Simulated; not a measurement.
# Ca3GeN: from a guess to a relaxed structure, part 2 of 2

Aim: relax a trial structure of Ca3GeN and see where it ends.

DFT PBE, scalar-relativistic, plane waves, PAW. The steps go on from the part before.

### 4 Final relaxation

The end of the coarse run is made exact in the group found at a tolerance of 0.06 Å and reduced to its primitive cell.

input.yaml reads:

```yaml
crystal:
  lattice:
    - [6.4908017555, 0.0, 0.0]
    - [-3.2454008777, 5.6211992112, 0.0]
    - [0.0, 0.0, 3.8214005156]
  atoms:
    - { symbol: Ca, position: [0.5, 0.0, 0.0] }
    - { symbol: Ca, position: [0.0, 0.5, 0.0] }
    - { symbol: Ca, position: [0.5, 0.5, 0.0] }
    - { symbol: Ge, position: [0.0, 0.0, 0.5] }
    - { symbol: "N", position: [0.0, 0.0, 0.0] }
basis:
  ecutwfc: 420
kpoints:
  mp_grid: { grid: [6, 6, 10] }
hamiltonian:
  xc: pbe
scf:
  occupations: { method: gaussian, width: 0.1 }
output:
  forces: true
  stress: true
  eigenvalues: true
relax:
  adjacent_minimum: "off"
  f_tol: 0.01
  max_steps: 80
  cell: { stress_tol: 0.05 }
```

Run with:

```console
> dft run input.yaml --threads 1 --pin off --max-ram 2560MiB --backend cpu --events-out ev --progress --plain --runs-dir out
```

The log of the run, cut to the lines that bear on the results:

```text
Warning: RAYON_NUM_THREADS=1 ignored (pool sized by the plan → 1); use --threads N
[...]
Pseudopotentials: kind: paw
Pseudopotential: Ca, paw, valence charge 10, recommended cutoff 420 eV (normal), Ca.paw
Pseudopotential: Ge, paw, valence charge 14, recommended cutoff 420 eV (normal), Ge.paw
Pseudopotential: N, paw, valence charge 5, recommended cutoff 420 eV (normal), N.paw
Functional definition: PBE
[...]
Crystal: 5 atoms, lattice volume = 139.428 Å³
Basis set: ecut = 420 eV, 2749 PW (Γ), exchange–correlation on 90×90×54 points (8 copies of the dense FFT grid, shifted against one another)
Bands: 30, of which v1, the nominal top of the filled ones, is band 25 counted from 1 (24 counted from 0)
Symmetry: 24 space group operations
Space group: P6/mmm (ITA 191), of the structure as read, at distance tolerance 5.2e-5 Å
k-points: 42 of 360
[...]
--- Stress (GPa, compression-positive) ---
       -0.006724       0.000000      -0.000000
        0.000000      -0.006724       0.000000
       -0.000000       0.000000      -0.019755
  P = ⅓ Tr σ = -0.0111 GPa (-0.111 kbar)
--- Band table (eV; the first three rows and the last of 42) ---
[...]
--- Relaxed structure (3 steps of the walk, 3 accepted, 1 SCFs on fresh bases) ---
  F+E_penalty+E_count = -10127.73050618 eV   max|allowed force component| = 3.534e-29 eV/Å   (the final SCF, on the basis selected at the relaxed cell)
  cell:  # Å, volume = 136.0607 Å³
    - [6.426443500639943, -2.8581310384231763e-11, 0.0]
    - [-3.213221750295219, 5.565463327553878, 0.0]
    - [0.0, 0.0, 3.804176218707549]
  atoms:
    - { symbol: Ca, position: [0.5, -4.0389678347315804e-28, 0.0] }
    - { symbol: Ca, position: [2.7755575615628914e-17, 0.5000000000000001, 0.0] }
    - { symbol: Ca, position: [0.5, 0.5000000000000001, 0.0] }
    - { symbol: Ge, position: [2.5075513999130864e-36, 3.3905010346183874e-36, 0.5000000000000001] }
    - { symbol: N, position: [1.83442732124938e-36, 3.435112890333424e-36, 0.0] }
```

It took 17 s on 1 thread of AMD EPYC 9R45 (Zen 5), shared host; peak memory 0.51 GiB.

Step by step:

| step | energy from step 1 (eV/cell) | largest force component (eV/Å) | pressure (GPa) | volume (Å³) |
| --- | --- | --- | --- | --- |
| 1 | 0.0000 | 0.0000 | -0.60 | 139.43 |
| 2 | -0.0056 | 0.0000 | -0.28 | 137.59 |
| 3 | -0.0076 | 0.0000 | 0.00 | 136.06 |
| 4 | -0.0062 | 0.0000 | -0.01 | 136.06 |

Step 1 is the start. Step 4 repeats the geometry before it on a plane-wave basis chosen anew for that cell, so its energy need not be comparable with the rows above.

|  | before | after | change |
| --- | --- | --- | --- |
| a (Å) | 6.491 | 6.426 | -1.0 % |
| b (Å) | 6.491 | 6.426 | -1.0 % |
| c (Å) | 3.821 | 3.804 | -0.5 % |
| volume (Å³/atom) | 27.89 | 27.21 | -2.4 % |
| shortest distance (Å) | 1.911 | 1.902 | -0.5 % |
| space group (0.01 Å) | P6/mmm | P6/mmm | same |

The run keeps the 24 symmetry operations of the start, so it could not have lowered the symmetry.

### 5 Changing settings: n_extra_bands 16

input.yaml reads:

```yaml
crystal:
  lattice:
    - [6.4264435006, 0.0, 0.0]
    - [-3.2132217503, 5.5654633276, 0.0]
    - [0.0, 0.0, 3.8041762187]
  atoms:
    - { symbol: Ca, position: [0.5, 0.0, 0.0] }
    - { symbol: Ca, position: [0.0, 0.5, 0.0] }
    - { symbol: Ca, position: [0.5, 0.5, 0.0] }
    - { symbol: Ge, position: [0.0, 0.0, 0.5] }
    - { symbol: "N", position: [0.0, 0.0, 0.0] }
basis:
  ecutwfc: 420
kpoints:
  mp_grid: { grid: [6, 6, 10] }
hamiltonian:
  xc: pbe
scf:
  occupations: { method: gaussian, width: 0.1 }
  n_extra_bands: 16
output:
  forces: true
  eigenvalues: true
  stress: true
```

Run with:

```console
> dft run input.yaml --threads 1 --pin off --max-ram 2560MiB --backend cpu --events-out ev --progress --plain --runs-dir out
```

The log of the run, cut to the lines that bear on the results:

```text
Warning: RAYON_NUM_THREADS=1 ignored (pool sized by the plan → 1); use --threads N
scf.n_extra_bands = 16 over 25 filled bands (N_el = 49.0): the run solves 41 bands
[...]
[... 5 set-up lines as earlier in the session ...]
[...]
Crystal: 5 atoms, lattice volume = 136.061 Å³
Basis set: ecut = 420 eV, 2725 PW (Γ), exchange–correlation on 90×90×54 points (8 copies of the dense FFT grid, shifted against one another)
Bands: 41, of which v1, the nominal top of the filled ones, is band 25 counted from 1 (24 counted from 0)
[... 1 set-up line as earlier in the session ...]
Space group: P6/mmm (ITA 191), of the structure as read, at distance tolerance 5.1e-5 Å
[...]
SCF iter   8: F=-10127.730506 eV  HF=-10127.730506 eV  |F-HF|=3.55e-9  |Δ(HF+E_count)|=   1.95e-8  Δρ=3.67e-6  dr2=2.37e-8  ethr=2.04e-10  ⟨swp⟩=9.1  Hψ=8106  notcnv=0
[...]
SCF converged after 8 iterations
Free energy (F): -10127.730506 eV
[...]
E sigma→0 (E₀):  -10127.722667 eV
Entropy (-TS):   -0.015679 eV (-3.136 meV/atom)
Fermi energy:    6.745105 eV
[...]
--- Forces (eV/Å), atoms counted from 1 ---
  atom   1  Ca     0.00000000     0.00000000     0.00000000
  atom   2  Ca     0.00000000    -0.00000000     0.00000000
  atom   3  Ca    -0.00000000    -0.00000000     0.00000000
  atom   4  Ge     0.00000000     0.00000000     0.00000000
  atom   5  N      0.00000000    -0.00000000     0.00000000
[...]
--- Stress (GPa, compression-positive) ---
       -0.006693      -0.000000      -0.000000
        0.000000      -0.006693       0.000000
       -0.000000       0.000000      -0.019986
  P = ⅓ Tr σ = -0.0111 GPa (-0.111 kbar)
--- Band table (eV; the first three rows and the last of 42) ---
[...]
```

It took 4.6 s on 1 thread of AMD EPYC 9R45 (Zen 5), shared host; peak memory 0.52 GiB.

| run | ending | energy change | pressure (GPa) | gap (eV) | force (eV/Å) | cycles | time |
| --- | --- | --- | --- | --- | --- | --- | --- |
| step 4 | converged | 0 | 0.0 | 0.00 | 0.00 | - | 17 s |
| variant | converged | 0.0 meV/atom | 0.0 | 0.00 | 0.00 | 8 | 4.6 s |

With the changed band count the energy agrees within 0.5 meV/atom.

### 6 What came out

The summary covers parts 1 to 2. Changes of volume or cell count from the first structure of part 1.

| quantity | value |
| --- | --- |
| symmetry at the end (tolerance 0.05 Å) | space group P6/mmm (No. 191) |
| conventional cell | a = 6.426 Å, b = 6.426 Å, c = 3.804 Å, α = 90.00°, β = 90.00°, γ = 120.00° |
| volume | 27.21 Å³/atom |
| energy over the elements (uncorrected; H, N, O, F and Cl as molecules) | +0.37 eV/atom |
| gap on the mesh | none (metal) |

In words: The symmetry goes from space group P6mm (No. 183) to space group P6/mmm (No. 191), and the volume per atom grows by 39.6 % from the first guess. The formation energy is positive, so the separate elements lie lower. No finished test with a distortion of lower symmetry is shown, so the end may be a saddle point. The final runs have no spin polarisation, so no magnetic state was tried and one may lie lower. Where forces pass 15 eV/Å atoms stand far too close, the PAW spheres overlap strongly and those numbers are rough.
